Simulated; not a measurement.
# LiBH4: the cost of one run

Computed with an electronic-structure code (DFT PBE, scalar-relativistic, plane waves, PAW, unless a step's input says otherwise).

1 further run of the same task is left out (it didn't finish).

### Step 1. The system as given

Symmetry: P3m1, No. 156, trigonal system. The conventional cell has a = 4.177 Å, b = 4.177 Å, c = 6.820 Å, α = 90.00°, β = 90.00°, γ = 120.00°. Li (site symmetry 3m) has 4 H at 1.30 to 1.79 Å as nearest neighbours. Li (site symmetry 3m) is surrounded by 4 H at 1.51 to 1.53 Å. H (site symmetry m) has 1 Li at 1.30 Å and 1 B at 1.30 Å as nearest neighbours. H (site symmetry 3m) is surrounded by 1 B at 0.77 Å. H (site symmetry 3m) has 1 B at 1.03 Å as nearest neighbours. H (site symmetry m) has 1 B at 1.06 Å and 1 H at 1.45 Å and 1 Li at 1.51 Å as nearest neighbours.

As a file:

```xyz
12
Lattice="4.1766 0.0000 0.0000 -2.0883 3.6170 0.0000 0.0000 0.0000 6.8203" Properties=species:S:1:pos:R:3 pbc="T T T"
Li    0.0000    2.4113    6.3940
Li    2.0883    1.2057    2.9839
B     2.0883    1.2057    0.4263
B     0.0000    2.4113    3.8364
H     3.0651    1.7697    6.5951
H     1.1114    1.7697    6.5951
H     2.0883    0.0777    6.5951
H     0.0000    2.4113    4.6030
H     2.0883    1.2057    1.4570
H     0.0000    3.4346    3.5738
H     0.8862    1.8997    3.5738
H    -0.8862    1.8997    3.5738
```

Recipe of the guess: 4-connected net, bridging atoms on its edges, bridges bent (P3m1, No. 156). Lengths come from tabulated atomic sizes and are only a guess.

### Step 2. The guess as it stands, on a coarse mesh

The input, input.yaml:

```yaml
crystal:
  lattice:
    - [4.17655472, 0.0, 0.0]
    - [-2.08827736, 3.61700249, 0.0]
    - [0.0, 0.0, 6.82028568]
  atoms:
    - { symbol: Li, position: [0.33333333, 0.66666667, 0.93749999] }
    - { symbol: Li, position: [0.66666667, 0.33333333, 0.43749999] }
    - { symbol: B, position: [0.66666667, 0.33333333, 0.06250001] }
    - { symbol: B, position: [0.33333333, 0.66666667, 0.56250001] }
    - { symbol: H, position: [0.9785239, 0.48926195, 0.96697853] }
    - { symbol: H, position: [0.51073805, 0.48926195, 0.96697853] }
    - { symbol: H, position: [0.51073805, 0.0214761, 0.96697853] }
    - { symbol: H, position: [0.33333333, 0.66666667, 0.67489548] }
    - { symbol: H, position: [0.66666667, 0.33333333, 0.21363258] }
    - { symbol: H, position: [0.47479152, 0.94958304, 0.52399993] }
    - { symbol: H, position: [0.47479152, 0.52520848, 0.52399993] }
    - { symbol: H, position: [0.05041696, 0.52520848, 0.52399993] }
basis:
  ecutwfc: 420
kpoints:
  mp_grid: { grid: [6, 6, 4] }
hamiltonian:
  xc: pbe
scf:
  occupations: { method: gaussian, width: 0.1 }
  lower_state_search: "off"
output:
  forces: true
  stress: true
  eigenvalues: true
```

Run with:

```sh
$ dft run input.yaml --threads 1 --pin off --max-ram 2560MiB --backend cpu --events-out ev --progress --plain --runs-dir out
```

What time and memory should one allow on 1 thread of Arm Neoverse V1, shared host?

About 5.2 s, with a peak of 0.31 GiB.
